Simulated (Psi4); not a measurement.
# wB97M-V/def2-SVP (core potential, sweep point 6) run of SnH3OF (SMILES [OH][SnH2][F])

Aim: the vertical electron affinity of SnH3OF at wB97M-V/def2-SVP (core potential, sweep point 6), from 2 runs. 

The calculation is run with Psi4 1.11.

4 further runs of the same task are left out: 4 set aside as unsound or not needed.

## 1. The structure to begin with

The species is SnH3OF (6 atoms), meant as a singlet with charge 0. SMILES: `[OH][SnH2][F]`. The shape is that of a PBE0-D4/def2-TZVP optimisation. This is one conformer, not always the lowest.

Bond lengths: O1–Sn2 1.948 Å, Sn2–F3 1.922 Å, O1–H4 0.960 Å, Sn2–H5 1.701 Å, Sn2–H6 1.692 Å. Angles: O1–Sn2–F3 105.3°, O1–Sn2–H5 111.8°, O1–Sn2–H6 106.0°, F3–Sn2–H5 104.3°, F3–Sn2–H6 107.5°, Sn2–O1–H4 114.0°, H5–Sn2–H6 120.8°.

## 2. A single-point energy at wB97M-V/def2-SVP (core potential, sweep point 6)

The input, calc.dat:

```
memory 1.6 GB

molecule mol {
  0 1
  O     -1.414400    -0.333000    -0.425000
  Sn     0.302300     0.255900     0.283700
  F      1.409100    -1.315100     0.302100
  H     -1.368600    -0.685700    -1.316700
  H      1.096100     1.317100    -0.782100
  H      0.017500     0.696700     1.891900
  symmetry c1
}

set basis def2-SVP
set reference rks
set puream true
set scf_type pk
set dft_radial_points 99
set dft_spherical_points 590

e, wfn = energy('wb97m-v', return_wfn=True)
```

Started as:

```bash
psi4 calc.dat calc.out -n 1
```

calc.out:

```text
[...]
    !!!  WARNING: ECP capability is in beta. Please check occupations closely.  !!!
[...]
  Running in c1 symmetry.
[...]
  Nuclear repulsion =  145.590402924990826
[...]
  Multiplicity = 1
[...]
  Nalpha       = 21
  Nbeta        = 21
[...]
    Number of basis functions: 69
[...]
   @RKS iter   1:  -390.73738605726243   -1.91160e+00   1.03543e-02 DIIS/ADIIS
[...]
   @RKS iter   9:  -390.93395475155370   -1.36984e-08   2.04109e-07 DIIS
[...]
    Orbital Energies [Eh]
    ---------------------
    Doubly Occupied:
       1A    -24.847898     2A    -19.335019     3A     -5.287779
       4A     -3.620489     5A     -3.618926     6A     -3.617004
       7A     -1.246704     8A     -1.193041     9A     -1.178524
      10A     -1.176032    11A     -1.175114    12A     -1.151764
      13A     -1.067058    14A     -0.654350    15A     -0.560437
      16A     -0.497483    17A     -0.494488    18A     -0.476217
      19A     -0.440663    20A     -0.426064    21A     -0.407050
[...]
  @RKS Final Energy:  -390.93395475155370
   => Energetics <=
    Nuclear Repulsion Energy =            145.5904029249908262
    One-Electron Energy =                -911.5515498094209761
    Two-Electron Energy =                 402.0521241023322432
    DFT Exchange-Correlation Energy =     -27.1907961132450353
    Empirical Dispersion Energy =           0.0000000000000000
    VV10 Nonlocal Energy =                  0.1658641437892329
    Total Energy =                       -390.9339547515536992
[...]
 Multipole Moments:
 ------------------------------------------------------------------------------------
     Multipole            Electronic (a.u.)      Nuclear  (a.u.)        Total (a.u.)
 ------------------------------------------------------------------------------------
 L = 1.  Multiply by 2.5417464519 to convert [e a0] to [Debye]
 Dipole X            :          5.5049264           -5.5037722            0.0011542
 Dipole Y            :         15.9903168          -15.1119238            0.8783930
 Dipole Z            :          6.0484922           -6.3430160           -0.2945238
 Magnitude           :                                                    0.9264555
[...]
```

It took 41 s on 1 thread of AMD EPYC 9R45 (Zen 5), shared host; peak memory 0.95 GiB.

## 3. The doublet anion at the same level

The input, job.dat:

```
memory 1600 mb

molecule {
  -1 2
  O     -1.414400    -0.333000    -0.425000
  Sn     0.302300     0.255900     0.283700
  F      1.409100    -1.315100     0.302100
  H     -1.368600    -0.685700    -1.316700
  H      1.096100     1.317100    -0.782100
  H      0.017500     0.696700     1.891900
  units angstrom
  symmetry c1
}

set basis def2-SVP
set reference uks
set puream true
set scf_type pk
set dft_radial_points 99
set dft_spherical_points 590
set maxiter 150

result, w = energy("wb97m-v", return_wfn=True)
print_variables()
```

Started as:

```bash
psi4 job.dat job.out -n 1
```

job.out:

```text
[...]
    !!!  WARNING: ECP capability is in beta. Please check occupations closely.  !!!
[...]
  Running in c1 symmetry.
[...]
  Nuclear repulsion =  145.590402924990826
[...]
  Multiplicity = 2
[...]
  Nalpha       = 22
  Nbeta        = 21
[...]
    Number of basis functions: 69
[...]
   @UKS iter   1:  -390.58402620652572   -1.75824e+00   1.19203e-02 DIIS/ADIIS
[...]
   @UKS iter  29:  -390.86199655976884   -1.36384e-08   1.85584e-07 DIIS
[...]
   @S^2 Observed:                7.516872210E-01
[...]
    Orbital Energies [Eh]
    ---------------------
    Alpha Occupied:
       1A    -24.641893     2A    -19.083864     3A     -5.042664
       4A     -3.374878     5A     -3.373073     6A     -3.372583
       7A     -1.034051     8A     -0.947685     9A     -0.935610
      10A     -0.931599    11A     -0.930198    12A     -0.917542
      13A     -0.828042    14A     -0.430018    15A     -0.334491
      16A     -0.291930    17A     -0.291595    18A     -0.269979
      19A     -0.227600    20A     -0.203712    21A     -0.174937
      22A      0.075363
    Alpha Virtual:
      23A      0.263671    24A      0.281198    25A      0.344181
[...]
  @UKS Final Energy:  -390.86199655976884
   => Energetics <=
    Nuclear Repulsion Energy =            145.5904029249908262
    One-Electron Energy =                -921.1927422613455292
    Two-Electron Energy =                 411.8801500568902156
    DFT Exchange-Correlation Energy =     -27.3073197636734442
    Empirical Dispersion Energy =           0.0000000000000000
    VV10 Nonlocal Energy =                  0.1675124833690951
    Total Energy =                       -390.8619965597688406
[...]
 Multipole Moments:
 ------------------------------------------------------------------------------------
     Multipole            Electronic (a.u.)      Nuclear  (a.u.)        Total (a.u.)
 ------------------------------------------------------------------------------------
 L = 1.  Multiply by 2.5417464519 to convert [e a0] to [Debye]
 Dipole X            :          6.0801071           -5.5037722            0.5763348
 Dipole Y            :         15.4958827          -15.1119238            0.3839589
 Dipole Z            :          6.5251268           -6.3430160            0.1821108
 Magnitude           :                                                    0.7160661
[...]
```

Run time: 2.3 min. Hardware: 1 thread of AMD EPYC 9R45 (Zen 5), shared host; peak memory 0.95 GiB.

## 4. Outcome

Level: wB97M-V/def2-SVP (core potential, sweep point 6).

```
                                         quantity          value
                     singlet SnH3OF: total energy  -390.93395 Eh
                    singlet SnH3OF: dipole moment         2.35 D
                      singlet SnH3OF: HOMO energy      -11.08 eV
                      singlet SnH3OF: LUMO energy        1.73 eV
                    singlet SnH3OF: HOMO–LUMO gap       12.81 eV
                      doublet anion: total energy  -390.86200 Eh
doublet anion: HOMO energy (highest over α and β)        2.05 eV
 doublet anion: LUMO energy (lowest over α and β)        7.16 eV
                              doublet anion: ⟨S²⟩          0.752
vertical electron affinity (to the doublet anion)      -1.958 eV
```

In words: The anion lies 1.96 eV (189 kJ/mol) above the neutral: the electron isn't bound at this level, and such a value depends on the basis. Without diffuse functions anions come out too high. The HOMO (doublet anion) lies at positive energy, 2.05 eV; only total energies tell whether the electron is bound.
